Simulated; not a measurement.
# C2H7BOS: molecular dynamics, part 2 of 2

Aim: follow the molecule's vibrations and see whether its bonds hold. The start is relaxed first. Runs: 400 steps of 0.5 fs under a Langevin thermostat at 500 K; 400 steps of 0.5 fs at constant energy, with velocities drawn for 2000 K. SMILES of the start: BOCSC.

UHF/STO-3G. The steps go on from the part before.

**9. Run 2**

400 steps of 0.5 fs at constant energy, with velocities drawn for 2000 K, starting from the last frame of an earlier run, with new velocities.

Contents of input.yaml:

```yaml
crystal:
  periodic: [false, false, false]
  atoms:
    - { symbol: B, position_ang: [0.236526, 1.486336, 1.474567] }
    - { symbol: O, position_ang: [-0.666907, 0.552862, 1.22129] }
    - { symbol: C, position_ang: [-1.221778, 0.221984, -0.061732] }
    - { symbol: S, position_ang: [-0.912994, -1.464044, -0.713929] }
    - { symbol: C, position_ang: [0.814213, -1.17057, -1.173818] }
    - { symbol: H, position_ang: [0.740698, 2.022782, 0.491668] }
    - { symbol: H, position_ang: [0.391461, 1.892458, 2.522791] }
    - { symbol: H, position_ang: [-2.302752, 0.443726, 0.074919] }
    - { symbol: H, position_ang: [-0.743469, 0.881965, -0.78356] }
    - { symbol: H, position_ang: [1.108572, -2.0726, -1.737373] }
    - { symbol: H, position_ang: [1.664701, -0.936662, -0.480839] }
    - { symbol: H, position_ang: [0.813179, -0.440911, -1.911829] }
magnetization:
  spin_polarized: true
basis:
  gaussian: { orbitals: STO-3G }
hamiltonian:
  xc: hf
md:
  timestep: 0.5
  n_steps: 400
  ensemble: nve
  temperature: 2000.0
  initial_velocities: maxwell_boltzmann
  seed: 902956
```

Run with:

```bash
$ dft run input.yaml --threads 1 --pin off --max-ram 2048MiB --backend cpu --events-out ev --progress --plain --runs-dir out
```

The program printed, shortened:

```text
Warning: RAYON_NUM_THREADS=1 ignored (pool sized by the plan → 1); use --threads N
[...]
Functional definition: HF
[...]
524 factors; integrals over basis functions are off by at most 1.6e-5 eV
[...]
mean field -15518.67166683 eV, -570.3006648224 hartree, gradient 4.0e-5 eV, S^2 0.000000; 0 other end points of the search recorded, 0 dependent functions left out
[...]
reference -15518.67166683 eV, -570.3006648224 hartree; 24, 24 occupied and 12, 12 virtual orbitals, 524 factors
md step     0: t =     0.00 fs  T =  2000.0 K  F+E_penalty+E_count = -15518.67166683 eV  E_kin = 2.585200 eV  conserved = -15516.08646685 eV  (30 SCF iters)
[...]
md step    20: t =    10.00 fs  T =  1092.5 K  F+E_penalty+E_count = -15517.48765932 eV  E_kin = 1.412160 eV  conserved = -15516.07549966 eV  (29 SCF iters)
[...]
md step    40: t =    20.00 fs  T =  1333.3 K  F+E_penalty+E_count = -15517.79895670 eV  E_kin = 1.723483 eV  conserved = -15516.07547395 eV  (28 SCF iters)
[...]
md step    60: t =    30.00 fs  T =  1076.6 K  F+E_penalty+E_count = -15517.46585108 eV  E_kin = 1.391603 eV  conserved = -15516.07424807 eV  (28 SCF iters)
[...]
md step    80: t =    40.00 fs  T =  1029.8 K  F+E_penalty+E_count = -15517.40404576 eV  E_kin = 1.331098 eV  conserved = -15516.07294747 eV  (28 SCF iters)
md step    81: t =    40.50 fs  T =   988.0 K  F+E_penalty+E_count = -15517.35001762 eV  E_kin = 1.277126 eV  conserved = -15516.07289136 eV  (28 SCF iters)
```

**10. More of the same log: dynamics from the last frame of an earlier run**

The log, continued, shortened:

```text
md step    82: t =    41.00 fs  T =   989.0 K  F+E_penalty+E_count = -15517.35208217 eV  E_kin = 1.278392 eV  conserved = -15516.07369001 eV  (29 SCF iters)
[...]
md step   108: t =    54.00 fs  T =  1695.7 K  F+E_penalty+E_count = -15518.28085233 eV  E_kin = 2.191851 eV  conserved = -15516.08900098 eV  (27 SCF iters)
[...]
md step   134: t =    67.00 fs  T =  1290.3 K  F+E_penalty+E_count = -15517.75035009 eV  E_kin = 1.667847 eV  conserved = -15516.08250313 eV  (28 SCF iters)
[...]
md step   160: t =    80.00 fs  T =   865.7 K  F+E_penalty+E_count = -15517.19019111 eV  E_kin = 1.118996 eV  conserved = -15516.07119465 eV  (30 SCF iters)
[...]
md step   185: t =    92.50 fs  T =  1213.7 K  F+E_penalty+E_count = -15517.63903092 eV  E_kin = 1.568868 eV  conserved = -15516.07016244 eV  (28 SCF iters)
md step   186: t =    93.00 fs  T =  1134.2 K  F+E_penalty+E_count = -15517.52982859 eV  E_kin = 1.466073 eV  conserved = -15516.06375538 eV  (28 SCF iters)
```

**11. The log goes on: dynamics from the last frame of an earlier run**

The log, continued, shortened:

```text
md step   187: t =    93.50 fs  T =  1208.8 K  F+E_penalty+E_count = -15517.63123527 eV  E_kin = 1.562526 eV  conserved = -15516.06870904 eV  (27 SCF iters)
[...]
md step   207: t =   103.50 fs  T =  1335.0 K  F+E_penalty+E_count = -15517.80914786 eV  E_kin = 1.725652 eV  conserved = -15516.08349586 eV  (27 SCF iters)
[...]
md step   227: t =   113.50 fs  T =  1391.6 K  F+E_penalty+E_count = -15517.88122616 eV  E_kin = 1.798809 eV  conserved = -15516.08241752 eV  (27 SCF iters)
[...]
md step   247: t =   123.50 fs  T =  1264.5 K  F+E_penalty+E_count = -15517.71076983 eV  E_kin = 1.634478 eV  conserved = -15516.07629140 eV  (27 SCF iters)
[...]
md step   398: t =   199.00 fs  T =  1015.9 K  F+E_penalty+E_count = -15517.39154786 eV  E_kin = 1.313199 eV  conserved = -15516.07834930 eV  (29 SCF iters)
[...]
Atom 2 at    -1.006671     0.352852    -0.202586 Å, force    -4.172255    -1.660819     2.151173 eV/Å
Atom 3 at    -0.759663    -1.513601    -0.570231 Å, force     1.486508     2.655626     1.233819 eV/Å
Atom 4 at     0.692801    -1.269468    -1.623851 Å, force     2.782960    -4.294689     2.947159 eV/Å
Atom 5 at     1.154140     1.176574     1.242313 Å, force     1.037809     0.748265    -0.822975 eV/Å
Atom 6 at     0.075800     1.809201     2.903639 Å, force     0.153321    -0.352032    -2.525107 eV/Å
Atom 7 at    -2.132098     0.424532    -0.424506 Å, force     1.982179     0.298225     0.453566 eV/Å
Atom 8 at    -0.558581     1.092781    -0.886782 Å, force     0.786353    -0.669138     0.488402 eV/Å
Atom 9 at     1.041255    -2.140791    -2.194211 Å, force    -0.491938    -0.583599     1.374825 eV/Å
Atom 10 at     1.625856    -0.825782    -1.239875 Å, force    -1.263206     0.263793     0.210299 eV/Å
Atom 11 at     0.271946    -0.794223    -2.360780 Å, force    -1.715800     4.905722    -5.197638 eV/Å
Dipole moment:     0.114049     0.071637    -0.461615 e Å
```

It took 5.4 min on 1 thread of Arm Neoverse V1, shared host; peak memory 0.093 GiB.

**12. The trajectory**

The trajectory, every 16 steps (energies from step 0):

| time (fs) | T (K) | potential energy change (meV/atom) | total energy change (meV/atom) |
| --- | --- | --- | --- |
| 0.0 | 2000 | 0.0 | 0.00 |
| 8.0 | 1356 | 69.8 | 0.42 |
| 16.0 | 1498 | 55.4 | 1.33 |
| 24.0 | 1031 | 104.9 | 0.55 |
| 32.0 | 1381 | 67.3 | 0.64 |
| 40.0 | 1030 | 105.6 | 1.13 |
| 48.0 | 1558 | 47.8 | 0.21 |
| 56.0 | 1329 | 73.8 | 1.50 |
| 64.0 | 1396 | 65.1 | 0.01 |
| 72.0 | 1538 | 49.9 | 0.11 |
| 80.0 | 866 | 123.5 | 1.27 |
| 88.0 | 911 | 118.8 | 1.48 |
| 96.0 | 1477 | 57.0 | 0.67 |
| 104.0 | 1470 | 57.1 | 0.03 |
| 112.0 | 1165 | 91.3 | 1.34 |
| 120.0 | 1136 | 93.9 | 0.80 |
| 128.0 | 1346 | 71.2 | 0.74 |
| 136.0 | 1002 | 108.2 | 0.71 |
| 144.0 | 1255 | 80.8 | 0.56 |
| 152.0 | 1021 | 106.6 | 1.11 |
| 160.0 | 1315 | 75.0 | 1.27 |
| 168.0 | 1356 | 69.7 | 0.29 |
| 176.0 | 1662 | 36.8 | 0.43 |
| 184.0 | 939 | 115.7 | 1.36 |
| 192.0 | 1640 | 39.1 | 0.33 |
| 200.0 | 1013 | 107.5 | 1.17 |

time (fs), T (K) and a bar:
```
      0.0       2000 ##############################
      8.5       1424 ################
     17.5       1920 ############################
     26.0        929 ###
     35.0       1462 ################
     43.5       1337 #############
     52.0       1219 ##########
     61.0       1085 #######
     69.5       1015 #####
     78.5        807 
     87.0       1128 ########
     95.5       1591 ####################
    104.5       1504 ##################
    113.0       1346 ##############
    121.5       1175 #########
    130.5       1447 ################
    139.0       1234 ###########
    148.0       1215 ##########
    156.5       1278 ############
    165.0       1370 ##############
    174.0       1195 ##########
    182.5       1304 ############
    191.5       1621 ####################
    200.0       1013 #####
```

Maxima of the velocity power spectrum (cm⁻¹, relative height; resolution about 330 cm⁻¹): 290 (34), 1130 (100), 1750 (39), 3630 (59).

**13. Frames from the trajectory**

Extended XYZ, with forces in eV/Å:

```xyz
12
time_fs=25.0 T=794 dE=1.5766
B     0.246    1.272    1.467   -3.059   -1.890    1.780
O    -0.828    0.467    1.131    1.862    1.537    1.981
C    -1.212    0.350   -0.256   -2.195   -0.318    1.909
S    -0.797   -1.388   -0.539   -4.361   -0.311    1.667
C     0.724   -1.175   -1.246   -1.472    4.642   -6.065
H     0.389    2.032    0.699    1.783    2.296   -1.992
H     0.789    1.335    2.549   -0.963   -0.709   -1.464
H    -2.324    0.732   -0.390    3.004   -1.576    0.191
H    -0.539    0.888   -0.873    0.362    1.523   -1.024
H     0.797   -2.070   -1.685    1.614   -4.245   -2.464
H     1.620   -0.936   -0.861    3.442    0.911    3.564
H     0.661   -0.426   -2.127   -0.015   -1.862    1.917
12
time_fs=50.0 T=1209 dE=1.0348
B     0.258    1.187    1.628   -0.314    2.414   -5.271
O    -0.913    0.700    1.154    0.136   -0.459    0.565
C    -1.246    0.300   -0.210    1.839    0.142    0.725
S    -0.802   -1.417   -0.508    2.533   -0.284   -1.503
C     0.846   -1.220   -1.504   -2.718   -1.286   -2.609
H     0.974    1.713    0.748   -0.618   -1.557    1.842
H     0.462    1.503    2.703   -0.251   -0.684    1.113
H    -2.273    0.505   -0.403   -1.810   -0.517    0.853
H    -0.833    0.878   -1.015    1.578    1.070    0.011
H     1.180   -2.290   -1.772   -0.837    2.244    0.785
H     1.684   -0.772   -0.903   -1.323    0.159   -1.206
H     0.553   -0.723   -2.606    1.785   -1.243    4.695
12
time_fs=75.0 T=1124 dE=1.1420
B     0.204    1.142    1.690    2.057    2.482   -0.445
O    -0.992    0.902    1.191   -0.201   -1.048   -1.401
C    -1.129    0.245   -0.124    0.616    2.297   -1.333
S    -0.765   -1.457   -0.541    2.844   -0.726   -1.230
C     0.770   -1.250   -1.636    0.221   -2.312    9.772
H     1.142    0.677    1.204    0.334   -0.708    0.127
H     0.449    2.120    2.358   -1.044   -1.637    0.112
H    -2.186    0.163   -0.175   -1.789    0.959   -0.562
H    -0.734    0.950   -0.992   -1.192   -1.687    2.745
H     1.322   -2.215   -1.638   -0.479    1.336   -0.275
H     1.318   -0.445   -1.131    0.614   -1.018   -0.064
H     0.603   -0.869   -2.505   -1.980    2.061   -7.446
12
time_fs=100.0 T=1652 dE=0.4493
B     0.204    0.950    1.721   -0.077   -0.327   -2.400
O    -0.947    0.927    1.043    0.752   -0.349    0.226
C    -1.210    0.318   -0.246   -0.212   -0.244    1.380
S    -0.662   -1.436   -0.465   -4.423   -0.335    2.210
C     0.588   -1.215   -1.581    6.056    2.456   -1.776
H     1.200    0.503    1.250   -0.593    0.170    0.735
H     0.128    1.554    2.679    0.442    0.249    1.143
H    -2.304    0.262   -0.143    0.028    0.122   -1.289
H    -0.884    1.051   -1.024   -0.393   -1.081    0.221
H     1.368   -2.019   -1.585   -1.613    0.548   -0.062
H     1.108   -0.386   -1.052    0.582   -0.474   -1.839
H     0.428   -0.883   -2.640   -0.549   -0.735    1.450
12
time_fs=125.0 T=1260 dE=0.9655
B     0.188    0.684    1.567   -0.013   -0.008    1.925
O    -0.969    0.931    0.952   -0.732   -0.140    0.150
C    -1.304    0.337   -0.296   -0.819   -0.101   -0.295
S    -0.619   -1.363   -0.302   -1.047   -0.377   -1.864
C     0.628   -1.132   -1.623   -1.815    0.287   -2.974
H     1.218    0.198    1.145   -1.539    0.860    0.419
H    -0.010    0.970    2.720    1.461   -0.107   -0.947
H    -2.372    0.594   -0.602    1.041   -1.684    1.578
H    -0.827    0.898   -1.033    1.956    1.105   -2.149
H     1.290   -1.957   -1.742    0.124   -1.544    0.540
H     1.268   -0.385   -1.204    0.487    1.435   -0.994
H     0.257   -0.967   -2.774    0.895    0.273    4.612
12
time_fs=150.0 T=1296 dE=0.9149
B     0.172    0.709    1.522   -1.055    0.277    4.163
O    -1.025    0.952    1.010   -0.660   -0.588   -0.799
C    -1.274    0.295   -0.235    2.100    3.158   -3.709
S    -0.623   -1.333   -0.318    1.110   -2.597   -1.773
C     0.683   -1.194   -1.671   -4.914    3.372    0.717
H     1.006    0.015    1.176    0.648    0.206   -0.872
H     0.133    1.041    2.656    1.078    0.402   -0.561
H    -2.311    0.443   -0.606    0.512   -0.303    0.902
H    -0.585    0.835   -0.975   -1.969   -0.335    0.813
H     1.115   -2.126   -1.677    1.494   -2.530   -0.974
H     1.355   -0.410   -1.543    2.364    1.089    2.027
H     0.285   -0.767   -2.609   -0.708   -2.151    0.066
12
time_fs=175.0 T=1374 dE=0.8222
B     0.174    1.108    1.747    0.555   -3.130   -0.518
O    -0.954    0.877    1.101   -0.932   -0.338   -1.986
C    -1.194    0.292   -0.230    5.115    0.863    1.306
S    -0.670   -1.420   -0.493   -1.149   -0.341    3.061
C     0.638   -1.249   -1.606    4.667   -0.009   -2.457
H     1.230    0.629    1.462   -0.671    1.102   -0.298
H    -0.055    1.390    2.814    0.412    1.348    1.312
H    -2.205    0.170   -0.270   -4.169    0.781   -0.553
H    -0.758    0.987   -0.989   -0.925   -0.716    0.401
H     1.021   -2.312   -1.847   -0.517    2.562    0.818
H     1.583   -0.523   -1.354   -3.626   -2.656   -0.690
H     0.129   -0.938   -2.521    1.242    0.534   -0.397
12
time_fs=200.0 T=1013 dE=1.2901
B     0.153    1.391    1.733   -2.283   -1.925    2.968
O    -0.976    0.759    1.274    1.697    0.613   -3.281
C    -1.007    0.353   -0.203   -4.172   -1.661    2.151
S    -0.760   -1.514   -0.570    1.486    2.656    1.234
C     0.693   -1.270   -1.624    2.783   -4.295    2.947
H     1.154    1.177    1.242    1.038    0.748   -0.823
H     0.076    1.809    2.904    0.153   -0.352   -2.525
H    -2.132    0.424   -0.424    1.982    0.298    0.454
H    -0.559    1.093   -0.887    0.786   -0.669    0.488
H     1.041   -2.141   -2.194   -0.492   -0.584    1.375
H     1.626   -0.826   -1.240   -1.263    0.264    0.210
H     0.272   -0.794   -2.361   -1.716    4.906   -5.198
```

On run 2: The temperature starts at 2000 K and averages 1266 K in the second half, where it ranges from 861 to 1748 K. The total energy strays from its start by at most 1.89 meV/atom, 1.4 % of the mean kinetic energy, which is good for a step of 0.5 fs. The bonding pattern survives the run.

**14. Summary of results**

What follows sums up all 2 parts.

```
                                 quantity                                    value
                  relaxation of the start                 18 moves, 1.300 eV lower
                            run 1: length                      400 steps of 0.5 fs
  run 1: temperature, first and last step                            458 and 777 K
          run 1: temperature, second half            mean 491 K, from 290 to 777 K
     run 1: potential energy, second half  +49 meV/atom from this run's first step
            run 1: bonds formed or broken                                        0
                            run 2: length                      400 steps of 0.5 fs
  run 2: temperature, first and last step                          2000 and 1013 K
          run 2: temperature, second half          mean 1266 K, from 861 to 1748 K
     run 2: potential energy, second half  +80 meV/atom from this run's first step
run 2: largest change of the total energy                            1.89 meV/atom
            run 2: bonds formed or broken                                        0
```

In words: Mean temperatures of the second halves: 491 K, 1266 K. No bond formed or broke in any run. 200 fs on 12 atoms is far too short and small for converged averages. The nuclei move classically, without zero-point motion, which matters most for hydrogen. The basis is very small, so the numbers are rough.
